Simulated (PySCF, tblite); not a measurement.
# C₄H₁₆AlNOSi, a solvent cluster: infrared bands, interaction energy, NMR shifts and electronic excitations, part 2 of 3

tblite 0.8.0 and PySCF 2.14.0. Atoms count from 0, parts from 1. The steps go on from the part before.

## (5) NMR shieldings: PBE0/pcSseg-1

Job settings and geometry (Å):

```
{"job": {"kind": "nmr", "xc": "PBE0", "basis": "pcSseg-1"}, "charge": 0, "multiplicity": 1, "parts": [{"atoms": "0-20", "charge": 0, "multiplicity": 1}, {"atoms": "21-23", "charge": 0, "multiplicity": 1}]}
C      0.884223     1.918423    -0.888837
C      0.594677     1.602463     0.585645
C     -0.512236     2.532198     1.104396
Al    -0.079526    -0.270767     1.004466
N      0.128618    -1.644356    -0.229879
C     -0.834161    -1.302992    -1.267553
Si     1.047180    -3.059160    -0.534662
H      1.216704     2.951253    -1.017194
H      1.659229     1.258192    -1.276697
H     -0.010887     1.776948    -1.493596
H      1.511703     1.874214     1.139653
H     -1.444583     2.344559     0.570094
H     -0.698901     2.343336     2.162405
H     -0.254287     3.585744     0.981073
H     -1.464924    -0.357002     1.697666
H     -0.348988    -1.060400    -2.216836
H     -1.543011    -2.114955    -1.448013
H     -1.404944    -0.425460    -0.942262
H      1.914411    -2.947273    -1.713884
H      0.194690    -4.244883    -0.684594
H      1.891821    -3.222030     0.686709
O      1.071495    -1.021562     2.279302
H      1.333292    -1.830233     1.805518
H      1.492537    -0.958369     3.141636
```

With the program's defaults for keys left out, this is: GIAO PBE0/pcSseg-1 NMR shielding, non-relativistic, gas phase.

What it wrote:

```text
coarse grid: 19664 points
cycle   1  E = -823.1607915466  dE =  5.046e-01  |g| = 7.844e-01  |ddm| = 4.147e+00
cycle   2  E = -823.0397378311  dE =  1.211e-01  |g| = 1.082e+00  |ddm| = 1.751e+00
cycle   3  E = -823.2939026233  dE = -2.542e-01  |g| = 1.264e-01  |ddm| = 1.201e+00
cycle   4  E = -823.2967992455  dE = -2.897e-03  |g| = 5.463e-02  |ddm| = 1.504e-01
cycle   5  E = -823.2974218062  dE = -6.226e-04  |g| = 9.402e-03  |ddm| = 5.160e-02
cycle   6  E = -823.2974380128  dE = -1.621e-05  |g| = 3.004e-03  |ddm| = 9.476e-03
cycle   7  E = -823.2974400232  dE = -2.010e-06  |g| = 4.552e-04  |ddm| = 2.376e-03
final grid: 176800 points
cycle   8  E = -823.3499209199  dE = -4.469e-05  |g| = 9.370e-03  |ddm| = 3.094e-02
cycle   9  E = -823.3499065613  dE =  1.436e-05  |g| = 1.218e-02  |ddm| = 1.870e-02
cycle  10  E = -823.3499422817  dE = -3.572e-05  |g| = 1.180e-03  |ddm| = 1.116e-02
cycle  11  E = -823.3499425504  dE = -2.686e-07  |g| = 3.184e-04  |ddm| = 1.168e-03
cycle  12  E = -823.3499425708  dE = -2.046e-08  |g| = 8.601e-05  |ddm| = 3.483e-04
cycle  13  E = -823.3499425723  dE = -1.527e-09  |g| = 3.098e-05  |ddm| = 1.047e-04
cycle  14  E = -823.3499425726  dE = -2.096e-10  |g| = 4.398e-06  |ddm| = 2.756e-05
converged SCF energy = -823.3499425726

GIAO shielding tensors (ppm)
atom      isotropic    diamagn.    paramagn.     s11        s22        s33       span
  0 C      164.183     248.219     -84.036    150.404    157.517    184.628     34.224
  1 C      171.292     249.758     -78.466    163.071    167.472    183.334     20.263
  2 C      160.866     247.548     -86.682    149.356    155.021    178.220     28.864
  3 Al     441.207     797.875    -356.668    368.068    416.247    539.306    171.237
  4 N      263.151     330.642     -67.491    238.888    269.338    281.228     42.340
  5 C      152.602     246.413     -93.811    126.541    150.142    181.122     54.580
  6 Si     409.738     881.249    -471.511    341.278    398.137    489.799    148.521
  7 H       30.517      30.632      -0.115     26.133     27.921     37.497     11.364
  8 H       30.262      32.577      -2.316     25.373     29.404     36.008     10.635
  9 H       30.896      32.648      -1.752     26.902     30.373     35.413      8.511
 10 H       31.404      33.333      -1.929     28.106     29.384     36.721      8.614
 11 H       30.730      31.015      -0.285     26.780     29.582     35.828      9.048
 12 H       30.327      30.409      -0.082     25.621     28.653     36.706     11.085
 13 H       30.416      29.513       0.903     26.387     27.796     37.065     10.678
 14 H       27.845      31.824      -3.979     24.448     26.023     33.065      8.618
 15 H       28.846      31.501      -2.654     24.842     26.271     35.425     10.583
 16 H       28.947      30.005      -1.058     23.962     26.173     36.705     12.743
 17 H       28.949      32.233      -3.283     23.984     28.899     33.964      9.980
 18 H       26.817      29.500      -2.683     22.560     25.000     32.892     10.331
 19 H       26.911      28.865      -1.954     22.850     24.759     33.125     10.274
 20 H       27.178      30.124      -2.945     22.941     26.803     31.791      8.849
 21 O      299.627     392.054     -92.427    264.839    296.602    337.440     72.601
 22 H       26.685      31.357      -4.672     14.587     24.114     41.354     26.767
 23 H       27.882      29.579      -1.697     19.316     21.730     42.600     23.284

== part 1 alone, relaxed ==
coarse grid: 17336 points
cycle   1  E = -746.8684020071  dE =  2.443e-01  |g| = 5.878e-01  |ddm| = 3.910e+00
cycle   2  E = -746.7782126648  dE =  9.019e-02  |g| = 8.551e-01  |ddm| = 1.317e+00
cycle   3  E = -746.9521906608  dE = -1.740e-01  |g| = 1.054e-01  |ddm| = 8.734e-01
cycle   4  E = -746.9543005523  dE = -2.110e-03  |g| = 4.199e-02  |ddm| = 1.196e-01
cycle   5  E = -746.9547199451  dE = -4.194e-04  |g| = 8.833e-03  |ddm| = 4.341e-02
cycle   6  E = -746.9547368078  dE = -1.686e-05  |g| = 2.854e-03  |ddm| = 1.022e-02
cycle   7  E = -746.9547387139  dE = -1.906e-06  |g| = 3.573e-04  |ddm| = 2.230e-03
final grid: 154848 points
cycle   8  E = -746.9930872490  dE = -3.130e-05  |g| = 8.921e-03  |ddm| = 2.416e-02
cycle   9  E = -746.9930730573  dE =  1.419e-05  |g| = 1.174e-02  |ddm| = 1.779e-02
cycle  10  E = -746.9931071503  dE = -3.409e-05  |g| = 1.252e-03  |ddm| = 1.053e-02
cycle  11  E = -746.9931074627  dE = -3.124e-07  |g| = 2.784e-04  |ddm| = 1.084e-03
cycle  12  E = -746.9931074785  dE = -1.579e-08  |g| = 7.413e-05  |ddm| = 2.992e-04
cycle  13  E = -746.9931074797  dE = -1.213e-09  |g| = 2.640e-05  |ddm| = 8.549e-05
cycle  14  E = -746.9931074799  dE = -1.662e-10  |g| = 3.429e-06  |ddm| = 2.723e-05
converged SCF energy = -746.9931074799

GIAO shielding tensors (ppm)
atom      isotropic    diamagn.    paramagn.     s11        s22        s33       span
  0 C      165.737     248.265     -82.528    152.748    160.096    184.367     31.619
  1 C      166.506     250.678     -84.171    155.959    161.990    181.570     25.611
  2 C      163.840     247.344     -83.505    150.259    160.189    181.071     30.812
  3 Al     342.034     799.252    -457.218    270.889    347.107    408.105    137.216
  4 N      239.299     329.134     -89.836    202.937    255.237    259.722     56.785
  5 C      151.525     242.978     -91.453    124.806    144.649    185.121     60.315
  6 Si     407.024     880.490    -473.466    338.867    404.241    477.965    139.098
  7 H       30.285      30.172       0.114     25.996     27.781     37.079     11.083
  8 H       29.983      32.424      -2.441     24.996     29.261     35.692     10.696
  9 H       30.881      31.988      -1.107     27.659     29.125     35.859      8.200
 10 H       30.903      33.506      -2.603     26.881     29.680     36.147      9.266
 11 H       30.876      30.480       0.396     27.257     28.974     36.397      9.140
 12 H       29.932      30.072      -0.140     25.462     28.065     36.269     10.807
 13 H       30.157      28.807       1.351     26.050     27.817     36.604     10.554
 14 H       26.857      31.811      -4.954     22.853     25.893     31.824      8.971
 15 H       28.788      29.763      -0.975     24.882     26.132     35.348     10.465
 16 H       28.815      28.728       0.087     24.206     26.377     35.863     11.658
 17 H       28.604      31.406      -2.802     23.109     28.607     34.095     10.986
 18 H       27.069      29.416      -2.347     23.251     25.520     32.437      9.186
 19 H       26.975      28.748      -1.774     23.180     24.870     32.874      9.693
 20 H       27.015      30.413      -3.397     23.089     26.147     31.810      8.721

== part 2 alone, relaxed ==
coarse grid: 2328 points
cycle   1  E = -76.2434227265  dE = -2.860e-03  |g| = 6.485e-01  |ddm| = 1.204e+00
cycle   2  E = -76.1930615107  dE =  5.036e-02  |g| = 8.514e-01  |ddm| = 7.416e-01
cycle   3  E = -76.3169853573  dE = -1.239e-01  |g| = 2.341e-02  |ddm| = 4.312e-01
cycle   4  E = -76.3170749091  dE = -8.955e-05  |g| = 2.852e-03  |ddm| = 1.038e-02
cycle   5  E = -76.3170760677  dE = -1.159e-06  |g| = 3.159e-04  |ddm| = 1.258e-03
final grid: 21952 points
cycle   6  E = -76.3318741010  dE = -7.151e-06  |g| = 2.966e-03  |ddm| = 6.092e-03
cycle   7  E = -76.3318731661  dE =  9.349e-07  |g| = 3.766e-03  |ddm| = 3.075e-03
cycle   8  E = -76.3318754349  dE = -2.269e-06  |g| = 9.246e-05  |ddm| = 1.756e-03
cycle   9  E = -76.3318754364  dE = -1.556e-09  |g| = 5.278e-06  |ddm| = 5.411e-05
cycle  10  E = -76.3318754364  dE = -6.139e-12  |g| = 7.164e-07  |ddm| = 3.894e-06
converged SCF energy = -76.3318754364

GIAO shielding tensors (ppm)
atom      isotropic    diamagn.    paramagn.     s11        s22        s33       span
  0 O      336.076     384.128     -48.053    311.404    340.216    356.606     45.201
  1 H       30.859      30.792       0.068     23.645     25.079     43.854     20.209
  2 H       30.860      30.793       0.067     23.646     25.079     43.855     20.209
```

Wall time 70 s (1 thread of Intel Xeon 6975P-C, shared host); peak memory 1.1 GiB.

Shifts follow as δ = σ(reference) − σ, with reference shieldings (ppm) from runs at the same level and on the same kind of geometry: ¹H TMS 31.72, ¹³C TMS 186.9, ²⁹Si TMS 349.2, ¹⁵N NH3 267.7, ¹⁷O H2O 336.1, ²⁷Al AlH4- 490.0. The references are single molecules in the gas phase, so shifts against H2O, NH3, PH3, H3PO4 or CFCl3 are not on the usual liquid scales and can be off by tens of ppm. Shifts against hydride references such as AlH4− lie on their own scale.

```
atoms                                 environment  σ (ppm)  δ (ppm)
   C5                     carbon bonded to N, 3 H    152.6     34.3
   C2                     carbon bonded to C, 3 H    160.9     26.1
   C0                     carbon bonded to C, 3 H    164.2     22.7
   C1                 carbon bonded to 2 C, Al, H    171.3     15.6
  H22          hydrogen on an oxygen bonded to Al    26.69     5.03
  H18           hydrogen on a silicon bonded to N    26.82     4.90
  H19           hydrogen on a silicon bonded to N    26.91     4.81
  H20           hydrogen on a silicon bonded to N    27.18     4.54
  H14  hydrogen on an aluminium bonded to C, N, O    27.85     3.87
  H23          hydrogen on an oxygen bonded to Al    27.88     3.83
  H15            hydrogen on a carbon bonded to N    28.85     2.87
  H16            hydrogen on a carbon bonded to N    28.95     2.77
  H17            hydrogen on a carbon bonded to N    28.95     2.77
   H8            hydrogen on a carbon bonded to C    30.26     1.46
  H12            hydrogen on a carbon bonded to C    30.33     1.39
  H13            hydrogen on a carbon bonded to C    30.42     1.30
   H7            hydrogen on a carbon bonded to C    30.52     1.20
  H11            hydrogen on a carbon bonded to C    30.73     0.99
   H9            hydrogen on a carbon bonded to C    30.90     0.82
  H10      hydrogen on a carbon bonded to 2 C, Al    31.40     0.31
  Al3              aluminium bonded to C, N, O, H    441.2     48.8
   N4                nitrogen bonded to C, Al, Si    263.2      4.6
  Si6                    silicon bonded to N, 3 H    409.7    -60.6
  O21                    oxygen bonded to Al, 2 H    299.6     36.5
```

The run also stored atomic charges by several schemes (e):

```csv
atoms,Mulliken,IAO,Hirshfeld,ESP fit
C0,-0.23,-0.40,-0.13,-0.50
C1,-0.68,-0.45,-0.17,0.15
C2,-0.25,-0.40,-0.13,-0.32
Al3,1.05,0.88,0.40,0.75
N4,-1.00,-0.83,-0.34,-0.56
C5,-0.09,-0.28,-0.07,-0.33
Si6,0.62,0.75,0.33,0.48
O21,-0.41,-0.59,-0.15,-0.81
```

Mayer bond orders: C0–C1 1.04, C1–C2 1.02, C1–Al3 0.72, Al3–N4 0.69, N4–C5 0.94, N4–Si6 1.07, Al3–O21 0.36.

What binding changes (parts relaxed alone, same level, their own basis):

| atom | σ alone (ppm) | σ in the cluster | shift on binding (ppm) |
| --- | --- | --- | --- |
| Al3 | 342.03 | 441.21 | -99.17 |
| O21 | 336.08 | 299.63 | +36.45 |
| N4 | 239.30 | 263.15 | -23.85 |
| C1 | 166.51 | 171.29 | -4.79 |
| C2 | 163.84 | 160.87 | +2.97 |
| H22 | 30.86 | 26.69 | +4.17 |
| H23 | 30.86 | 27.88 | +2.98 |
| H14 | 26.86 | 27.85 | -0.99 |
| H10 | 30.90 | 31.40 | -0.50 |

## (6) Interaction energy: wB97X-D3(BJ)/def2-SVP

Same as in step 5 but for these lines:

```diff
@@ -1,2 +1,2 @@
-{"job": {"kind": "nmr", "xc": "PBE0", "basis": "pcSseg-1"}, "charge": 0, "multiplicity": 1, "parts": [{"atoms": "0-20", "charge": 0, "multiplicity": 1}, {"atoms": "21-23", "charge": 0, "multiplicity": 1}]}
+{"job": {"kind": "inter", "xc": "wB97X-D3(BJ)", "basis": "def2-SVP"}, "charge": 0, "multiplicity": 1, "parts": [{"atoms": "0-20", "charge": 0, "multiplicity": 1}, {"atoms": "21-23", "charge": 0, "multiplicity": 1}]}
 C      0.884223     1.918423    -0.888837
```

Method: wB97X-D3(BJ)/def2-SVP interaction energy, counterpoise and uncorrected, gas phase.

What it wrote:

```text
part 1, own basis, geometry of the cluster
coarse grid: 17336 points
cycle   1  E = -747.1888553984  dE =  4.711e-01  |g| = 4.613e-01  |ddm| = 4.220e+00
cycle   2  E = -747.2092074040  dE = -2.035e-02  |g| = 4.175e-01  |ddm| = 7.690e-01
cycle   3  E = -747.2471937225  dE = -3.799e-02  |g| = 5.629e-02  |ddm| = 3.769e-01
cycle   4  E = -747.2481390984  dE = -9.454e-04  |g| = 2.001e-02  |ddm| = 9.223e-02
cycle   5  E = -747.2482550067  dE = -1.159e-04  |g| = 4.112e-03  |ddm| = 2.483e-02
cycle   6  E = -747.2482623900  dE = -7.383e-06  |g| = 1.038e-03  |ddm| = 8.570e-03
final grid: 154848 points
cycle   7  E = -747.3440706567  dE = -1.886e-05  |g| = 2.594e-03  |ddm| = 1.519e-02
cycle   8  E = -747.3440716006  dE = -9.439e-07  |g| = 1.956e-03  |ddm| = 4.635e-03
cycle   9  E = -747.3440725692  dE = -9.686e-07  |g| = 1.672e-04  |ddm| = 1.845e-03
cycle  10  E = -747.3440725818  dE = -1.257e-08  |g| = 9.999e-05  |ddm| = 4.048e-04
cycle  11  E = -747.3440725847  dE = -2.896e-09  |g| = 2.507e-05  |ddm| = 1.181e-04
cycle  12  E = -747.3440725851  dE = -4.313e-10  |g| = 1.152e-05  |ddm| = 6.288e-05
converged SCF energy = -747.3440725851

part 2, own basis, geometry of the cluster
coarse grid: 2328 points
cycle   1  E = -76.2900092820  dE = -9.244e-02  |g| = 5.754e-01  |ddm| = 1.351e+00
cycle   2  E = -76.3060083500  dE = -1.600e-02  |g| = 5.143e-01  |ddm| = 6.462e-01
cycle   3  E = -76.3516587380  dE = -4.565e-02  |g| = 2.307e-02  |ddm| = 3.063e-01
cycle   4  E = -76.3517608482  dE = -1.021e-04  |g| = 3.930e-03  |ddm| = 1.375e-02
cycle   5  E = -76.3517662174  dE = -5.369e-06  |g| = 5.420e-04  |ddm| = 4.743e-03
final grid: 21952 points
cycle   6  E = -76.3698753945  dE = -7.787e-06  |g| = 2.778e-03  |ddm| = 7.661e-03
cycle   7  E = -76.3698758212  dE = -4.267e-07  |g| = 2.636e-03  |ddm| = 3.304e-03
cycle   8  E = -76.3698769968  dE = -1.176e-06  |g| = 1.240e-04  |ddm| = 1.479e-03
cycle   9  E = -76.3698770086  dE = -1.181e-08  |g| = 2.358e-05  |ddm| = 3.185e-04
cycle  10  E = -76.3698770091  dE = -4.462e-10  |g| = 3.387e-06  |ddm| = 7.468e-05
converged SCF energy = -76.3698770091

part 1, own basis, relaxed alone
coarse grid: 17336 points
cycle   1  E = -747.2054400203  dE =  4.306e-01  |g| = 4.537e-01  |ddm| = 4.217e+00
cycle   2  E = -747.2252813517  dE = -1.984e-02  |g| = 4.099e-01  |ddm| = 7.445e-01
cycle   3  E = -747.2619263085  dE = -3.664e-02  |g| = 5.711e-02  |ddm| = 3.648e-01
cycle   4  E = -747.2628915315  dE = -9.652e-04  |g| = 2.022e-02  |ddm| = 9.146e-02
cycle   5  E = -747.2630093345  dE = -1.178e-04  |g| = 3.932e-03  |ddm| = 2.528e-02
cycle   6  E = -747.2630163593  dE = -7.025e-06  |g| = 1.035e-03  |ddm| = 8.468e-03
final grid: 154848 points
cycle   7  E = -747.3585068723  dE = -1.860e-05  |g| = 2.561e-03  |ddm| = 1.426e-02
cycle   8  E = -747.3585078646  dE = -9.923e-07  |g| = 1.910e-03  |ddm| = 4.623e-03
cycle   9  E = -747.3585087948  dE = -9.302e-07  |g| = 1.795e-04  |ddm| = 1.805e-03
cycle  10  E = -747.3585088151  dE = -2.036e-08  |g| = 1.079e-04  |ddm| = 4.518e-04
cycle  11  E = -747.3585088202  dE = -5.064e-09  |g| = 3.792e-05  |ddm| = 1.606e-04
cycle  12  E = -747.3585088217  dE = -1.536e-09  |g| = 1.652e-05  |ddm| = 1.187e-04
cycle  13  E = -747.3585088220  dE = -3.060e-10  |g| = 5.621e-06  |ddm| = 5.562e-05
converged SCF energy = -747.3585088220

part 2, own basis, relaxed alone
coarse grid: 2328 points
cycle   1  E = -76.2911975085  dE = -7.791e-02  |g| = 5.759e-01  |ddm| = 1.360e+00
cycle   2  E = -76.3077100444  dE = -1.651e-02  |g| = 5.133e-01  |ddm| = 6.512e-01
cycle   3  E = -76.3530750349  dE = -4.536e-02  |g| = 2.344e-02  |ddm| = 3.077e-01
cycle   4  E = -76.3531765426  dE = -1.015e-04  |g| = 3.904e-03  |ddm| = 1.287e-02
cycle   5  E = -76.3531815847  dE = -5.042e-06  |g| = 4.693e-04  |ddm| = 4.344e-03
final grid: 21952 points
cycle   6  E = -76.3713626419  dE = -7.735e-06  |g| = 2.765e-03  |ddm| = 8.024e-03
cycle   7  E = -76.3713630527  dE = -4.108e-07  |g| = 2.611e-03  |ddm| = 3.306e-03
cycle   8  E = -76.3713642036  dE = -1.151e-06  |g| = 1.168e-04  |ddm| = 1.473e-03
cycle   9  E = -76.3713642135  dE = -9.964e-09  |g| = 2.074e-05  |ddm| = 2.927e-04
cycle  10  E = -76.3713642139  dE = -3.328e-10  |g| = 2.476e-06  |ddm| = 6.392e-05
converged SCF energy = -76.3713642139

cluster
final grid: 176800 points
cycle   1  E = -823.7556303502  dE = -4.515e-02  |g| = 7.513e-02  |ddm| = 6.506e-01
cycle   2  E = -823.7588289317  dE = -3.199e-03  |g| = 2.366e-02  |ddm| = 1.708e-01
cycle   3  E = -823.7591790480  dE = -3.501e-04  |g| = 8.337e-03  |ddm| = 5.423e-02
cycle   4  E = -823.7592274836  dE = -4.844e-05  |g| = 2.787e-03  |ddm| = 2.547e-02
cycle   5  E = -823.7592303034  dE = -2.820e-06  |g| = 9.389e-04  |ddm| = 4.606e-03
cycle   6  E = -823.7592307125  dE = -4.091e-07  |g| = 3.006e-04  |ddm| = 2.253e-03
cycle   7  E = -823.7592307446  dE = -3.204e-08  |g| = 7.322e-05  |ddm| = 5.594e-04
cycle   8  E = -823.7592307474  dE = -2.823e-09  |g| = 2.246e-05  |ddm| = 1.941e-04
cycle   9  E = -823.7592307477  dE = -3.033e-10  |g| = 4.786e-06  |ddm| = 7.087e-05
converged SCF energy = -823.7592307477

part 1 in the basis of the cluster
final grid: 176800 points
cycle   1  E = -747.3449848220  dE = -9.209e-04  |g| = 5.102e-03  |ddm| = 1.196e-01
cycle   2  E = -747.3449955130  dE = -1.069e-05  |g| = 8.624e-04  |ddm| = 1.505e-02
cycle   3  E = -747.3449960036  dE = -4.906e-07  |g| = 2.912e-04  |ddm| = 3.227e-03
cycle   4  E = -747.3449960312  dE = -2.760e-08  |g| = 1.527e-04  |ddm| = 5.161e-04
cycle   5  E = -747.3449960387  dE = -7.446e-09  |g| = 3.941e-05  |ddm| = 2.136e-04
cycle   6  E = -747.3449960393  dE = -5.973e-10  |g| = 1.406e-05  |ddm| = 6.257e-05
converged SCF energy = -747.3449960393

part 2 in the basis of the cluster
final grid: 176800 points
cycle   1  E = -76.3798931745  dE = -1.002e-02  |g| = 3.862e-02  |ddm| = 5.063e-01
cycle   2  E = -76.3805836326  dE = -6.905e-04  |g| = 1.992e-02  |ddm| = 1.073e-01
cycle   3  E = -76.3806846391  dE = -1.010e-04  |g| = 1.044e-02  |ddm| = 3.335e-02
cycle   4  E = -76.3807152457  dE = -3.061e-05  |g| = 5.854e-04  |ddm| = 1.832e-02
cycle   5  E = -76.3807155037  dE = -2.580e-07  |g| = 9.569e-05  |ddm| = 1.711e-03
cycle   6  E = -76.3807155091  dE = -5.324e-09  |g| = 2.389e-05  |ddm| = 1.771e-04
cycle   7  E = -76.3807155096  dE = -5.225e-10  |g| = 3.698e-06  |ddm| = 7.102e-05
converged SCF energy = -76.3807155096

Interaction energy (kcal/mol)
  counterpoise      -25.045
  uncorrected       -32.431
  dispersion part    -4.011
  deformation         9.949
  binding           -15.095

Decomposition of the uncorrected value (kcal/mol)
  electrostatic     -56.173
  Pauli              58.343
  orbital           -30.589
  dispersion         -4.011

Charge of each part in the cluster: -0.090 0.090
```

Wall time 68 s (1 thread of Intel Xeon 6975P-C, shared host); peak memory 0.75 GiB.

In short: -25.04 kcal/mol with counterpoise, basis-set superposition error 7.39.

(Part 2 of 3 ends here.)
